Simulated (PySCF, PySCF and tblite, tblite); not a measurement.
# C9H14: conformers and averaged spectra, part 3 of 3

PySCF and tblite. Atoms count from 0. The steps go on from the part before.

### 9 Shieldings, conformer 5: PBE0/pcSseg-1

The job: settings as JSON, then the geometry in Å.

```
{"job": {"xc": "PBE0", "basis": "pcSseg-1", "kind": "nmr", "pop": false}, "charge": 0, "multiplicity": 1}
C      2.859413     1.216295     0.337268
C      2.890775    -0.256742     0.091891
C      1.868032    -1.099607    -0.066627
C      0.443705    -0.850679    -0.082262
C     -0.475716    -1.821922    -0.092726
C     -1.873564    -1.293280    -0.116913
C     -1.684161     0.184096    -0.504761
C     -2.698313     1.116082     0.141928
C     -0.229673     0.499246    -0.107014
H      1.957908     1.525060     0.854976
H      2.915917     1.757990    -0.608609
H      3.721646     1.508921     0.934044
H      3.889011    -0.673394     0.034428
H      2.110781    -2.146641    -0.212298
H     -0.270585    -2.878738    -0.057234
H     -2.514081    -1.831842    -0.817350
H     -2.326010    -1.380612     0.876892
H     -1.771507     0.268766    -1.592918
H     -3.708407     0.851771    -0.164159
H     -2.639457     1.050204     1.226899
H     -2.510476     2.147169    -0.150799
H     -0.203439     0.946753     0.890825
H      0.243450     1.188091    -0.805402
```

The log of the run:

```text
coarse grid: 18456 points
cycle   1  E = -350.7624537905  dE =  1.150e+00  |g| = 4.662e-01  |ddm| = 4.329e+00
cycle   2  E = -350.7602245660  dE =  2.229e-03  |g| = 4.907e-01  |ddm| = 9.890e-01
cycle   3  E = -350.8243785457  dE = -6.415e-02  |g| = 4.879e-02  |ddm| = 5.511e-01
cycle   4  E = -350.8247193377  dE = -3.408e-04  |g| = 3.094e-02  |ddm| = 8.541e-02
cycle   5  E = -350.8249443553  dE = -2.250e-04  |g| = 8.627e-03  |ddm| = 3.401e-02
cycle   6  E = -350.8249608913  dE = -1.654e-05  |g| = 3.104e-03  |ddm| = 1.017e-02
cycle   7  E = -350.8249632506  dE = -2.359e-06  |g| = 3.038e-04  |ddm| = 2.912e-03
final grid: 176080 points
cycle   8  E = -350.8806036352  dE = -6.530e-05  |g| = 9.702e-03  |ddm| = 5.892e-02
cycle   9  E = -350.8805978301  dE =  5.805e-06  |g| = 1.092e-02  |ddm| = 2.050e-02
cycle  10  E = -350.8806287486  dE = -3.092e-05  |g| = 8.485e-04  |ddm| = 1.144e-02
cycle  11  E = -350.8806289092  dE = -1.606e-07  |g| = 2.678e-04  |ddm| = 1.181e-03
cycle  12  E = -350.8806289245  dE = -1.530e-08  |g| = 1.183e-04  |ddm| = 3.732e-04
cycle  13  E = -350.8806289280  dE = -3.473e-09  |g| = 3.842e-05  |ddm| = 1.552e-04
cycle  14  E = -350.8806289284  dE = -3.671e-10  |g| = 3.309e-06  |ddm| = 3.713e-05
converged SCF energy = -350.8806289284

GIAO shielding tensors (ppm)
atom      isotropic    diamagn.    paramagn.     s11        s22        s33       span
  0 C      169.010     250.347     -81.336    156.400    168.585    182.046     25.646
  1 C       55.061     256.032    -200.972    -47.444     55.695    156.931    204.375
  2 C       52.738     249.350    -196.612    -53.977     66.007    146.186    200.163
  3 C       36.860     259.911    -223.051    -67.186     46.555    131.211    198.396
  4 C       46.412     253.620    -207.208    -46.062     57.666    127.633    173.695
  5 C      142.473     250.828    -108.355    119.316    142.169    165.934     46.619
  6 C      147.156     246.719     -99.563    119.570    159.449    162.448     42.878
  7 C      163.647     245.222     -81.576    148.955    157.421    184.564     35.609
  8 C      139.731     248.041    -108.310    112.922    141.357    164.913     51.991
  9 H       29.361      32.995      -3.633     23.912     30.328     33.845      9.933
 10 H       29.661      30.084      -0.423     26.073     27.821     35.089      9.017
 11 H       30.054      27.891       2.164     25.862     27.988     36.313     10.451
 12 H       26.040      28.943      -2.903     22.964     26.396     28.760      5.796
 13 H       25.360      31.206      -5.846     22.455     24.491     29.133      6.678
 14 H       25.934      33.817      -7.883     24.316     25.596     27.891      3.575
 15 H       29.153      30.595      -1.442     25.231     27.187     35.043      9.812
 16 H       29.591      31.228      -1.637     25.877     28.682     34.214      8.337
 17 H       29.233      32.323      -3.090     26.385     27.241     34.074      7.689
 18 H       30.367      27.827       2.540     25.744     27.921     37.436     11.692
 19 H       30.775      29.790       0.985     27.554     29.166     35.605      8.050
 20 H       30.312      28.989       1.322     25.696     28.237     37.003     11.308
 21 H       29.343      33.194      -3.851     24.725     30.318     32.985      8.260
 22 H       28.906      33.944      -5.038     24.022     28.442     34.254     10.232
```

Wall time 90 s (1 thread of Intel Xeon at 2.70GHz, shared host); peak memory 0.96 GiB.

Key values: HOMO -6.06 eV, LUMO -0.42 eV; dipole 0.48 D.

### 10 Averages: properties at PBE0/pcSseg-1

The job: settings as JSON, then the geometry in Å.

```
{"job": {"study": "conf", "smiles": "C/C=C\\C1=CC[C@@H](C)C1", "search": {"seed": 5250, "n_embed": 90, "ff_keep": 18, "window": 3.0, "nmax": 10, "temps": [250, 273.15, 298.15, 323.15, 373.15], "t_ref": 298.15, "order": 0.0005}, "level": {"nmr": {"xc": "PBE0", "basis": "pcSseg-1"}}, "kind": "conf"}, "charge": 0, "multiplicity": 1}
C      2.907420    -1.121612     0.083795
C      2.621405    -0.092043    -0.959743
C      1.530916     0.661630    -1.115859
C      0.298414     0.698634    -0.360328
C     -0.656022     1.615567    -0.551441
C     -1.834257     1.418815     0.345974
C     -1.631808    -0.007441     0.889534
C     -2.446865    -1.011192     0.079792
C     -0.122427    -0.268100     0.718430
H      2.623491    -2.112116    -0.276556
H      2.374144    -0.926803     1.007764
H      3.975261    -1.144363     0.295244
H      3.419853     0.038669    -1.680284
H      1.537076     1.370285    -1.937074
H     -0.607836     2.434016    -1.249955
H     -1.823338     2.159401     1.152196
H     -2.782148     1.526318    -0.184541
H     -1.927661    -0.078826     1.939322
H     -3.510908    -0.799314     0.165063
H     -2.165141    -0.958676    -0.969777
H     -2.271797    -2.024449     0.435924
H      0.075555    -1.303806     0.445045
H      0.411922    -0.047610     1.646469
```

The log of the run:

```text
conformer  sym    E(xTB)   E(DFT)   G(298.15 K)  weight  dipole/D
    1     C1      0.000    0.527    0.607   0.1373    0.206
    2     C1      0.132    0.846    0.815   0.0967    0.255
    3     C1      0.335    1.101    1.019   0.0685    0.236
    4     C1      0.535    0.000    0.000   0.3826    0.478
    5     C1      0.709    0.254    0.115   0.3149    0.480

mean shielding (ppm) by class
class atoms           250 K   273.15 K   298.15 K   323.15 K   373.15 K
  0 C  0             168.69    168.666    168.642    168.621    168.585
  1 C  1             53.808     53.711     53.618     53.534      53.39
  2 C  2              53.11     53.142     53.173       53.2     53.247
  3 C  3             38.661     38.712     38.764      38.81     38.891
  4 C  4             48.082     48.146     48.208     48.264     48.361
  5 C  5             142.14    142.078    142.018    141.964    141.872
  6 C  6            150.162    150.184    150.206    150.226    150.264
  7 C  7            162.888    162.902    162.916    162.928    162.946
  8 C  8            139.632     139.56     139.49    139.428    139.322
  9 H  9,10,11       29.695     29.697     29.698       29.7     29.702
 10 H  12            25.935     25.927      25.92     25.913     25.902
 11 H  13            25.379     25.386     25.392     25.397     25.406
 12 H  14            25.996       26.0     26.003     26.007     26.013
 13 H  15            28.953     28.951      28.95     28.949     28.947
 14 H  16            29.622     29.616      29.61     29.605     29.596
 15 H  17            29.321     29.321      29.32     29.319     29.318
 16 H  18,19,20      30.637     30.633      30.63     30.628     30.624
 17 H  21            29.493     29.495     29.497     29.499     29.502
 18 H  22            28.805     28.814     28.823     28.831     28.844
```

Run time: 7.6 min. Hardware: 1 thread of Intel Xeon at 2.70GHz, shared host. This counts the runs that the step sums up.

The search (ETKDG, MMFF94s, GFN2-xTB) embedded 90 structures, kept 5 distinct ones after the force field and 5 after xTB; 5 were carried on (window 3.0 kcal/mol at the search's own energies). Energies: PBE0/pcSseg-1 with D3(BJ).

Conformer by conformer (298 K):

```csv
no.,group,mirror pair,ΔE xTB,ΔE DFT,ΔG,weight (%),μ (D),C1–C2–C3–C8 (°),"A, B, C (GHz)"
1,C1,no,0.00,0.53,0.61,13.7,0.21,151,"3.18, 0.96, 0.90"
2,C1,no,0.13,0.85,0.81,9.7,0.26,-152,"4.26, 0.86, 0.76"
3,C1,no,0.34,1.10,1.02,6.9,0.24,149,"3.97, 0.87, 0.78"
4,C1,no,0.54,0.00,0.00,38.3,0.48,-9,"3.09, 1.01, 0.85"
5,C1,no,0.71,0.25,0.12,31.5,0.48,9,"3.10, 0.99, 0.78"
```

Energies in kcal/mol. ΔG holds xTB vibrations and rotation, symmetry numbers and mirror pairs.

Weights (%) by temperature:

```csv
no.,250 K,273 K,298 K,323 K,373 K
4,42.1,40.1,38.3,36.7,34.1
5,32.0,31.8,31.5,31.2,30.5
1,12.6,13.2,13.7,14.2,14.9
2,8.0,8.9,9.7,10.4,11.6
3,5.3,6.1,6.9,7.6,8.9
```

How the weights hang on the way they are made:

```csv
scheme,4,5,1,2,3,mean μ (D)
DFT free energy,38,31,14,10,7,0.40
"DFT energy, symmetry counted",41,27,17,10,6,0.40
DFT energy alone,41,27,17,10,6,0.40
"xTB energy, symmetry counted",13,10,33,26,18,0.29
xTB free energy,13,12,28,27,21,0.29
lowest conformer only,100,0,0,0,0,0.48
equal weights,20,20,20,20,20,0.33
conformers found from three starts alone,70,0,0,18,13,0.41
```

Shifts against references run at the same level (¹³C TMS 186.9, ¹H TMS 31.72 ppm of shielding), by class of atoms, at 298 K:

```csv
atoms,environment,no. 4,no. 5,no. 1,average
C3,fully substituted alkene carbon,148.3,150.1,145.3,148.2
C4,alkene CH,139.2,140.5,135.4,138.7
C2,alkene CH,134.2,134.2,132.9,133.8
C1,alkene CH,132.1,131.9,136.3,133.3
C8,allylic sp3 CH2,46.2,47.2,48.7,47.4
C5,allylic sp3 CH2,43.9,44.5,46.2,44.9
C6,sp3 CH in a ring,35.8,39.8,32.9,36.7
C7,methyl carbon,24.6,23.3,24.6,24.0
C0,allylic methyl carbon,18.0,17.9,18.9,18.3
H13,hydrogen on an alkene CH,6.44,6.36,6.17,6.32
H12,hydrogen on an alkene CH,5.70,5.68,6.06,5.80
H14,hydrogen on an alkene CH,5.76,5.78,5.57,5.71
H22,hydrogen on an allylic sp3 CH2,3.10,2.81,2.95,2.89
H15,hydrogen on an allylic sp3 CH2,2.83,2.56,2.99,2.77
H17,hydrogen on an sp3 CH in a ring,2.36,2.48,2.22,2.40
H21,hydrogen on an allylic sp3 CH2,2.21,2.37,1.88,2.22
H16,hydrogen on an allylic sp3 CH2,1.98,2.13,2.19,2.11
"H9, H10, H11",hydrogen on an allylic methyl carbon,2.05,2.02,1.97,2.02
"H18, H19, H20",hydrogen on a methyl carbon,0.96,1.23,0.98,1.09
```

Effective distances for nuclear Overhauser effects, ⟨r⁻⁶⟩^(−1/6) over all pairs of two classes (Å): H15···H16 1.76; H21···H22 1.77; H12···H13 2.33; H15···H17 2.36; H17···H22 2.36; H17···H18 2.60; H9···H12 2.61; H13···H14 2.63.

### 11 Summary of results

What follows sums up all 3 parts.

| quantity | value |
| --- | --- |
| conformers | 5; the first in weight is no. 4 (C1), 38 % at 298 K |
| root-mean-square dipole | 0.42 D |
| averaged ¹³C shifts (PBE0/pcSseg-1) | 148.2, 138.7, 133.8, 133.3, 47.4, 44.9, 36.7, 24.0, 18.3 ppm |
| averaged ¹H shifts (PBE0/pcSseg-1) | 6.32, 5.80, 5.71, 2.89, 2.77, 2.40, 2.22, 2.11, 2.02, 1.09 ppm |

Conformer 4 leads with 38 % at 298 K, and its share goes from 42 % at 250 K to 34 % at 373 K. xTB puts no. 1 lowest, DFT no. 4. Among conformers over 5 %, C6 differs by 6.9 ppm, while the average moves by 0.1 ppm from 250 to 373 K.
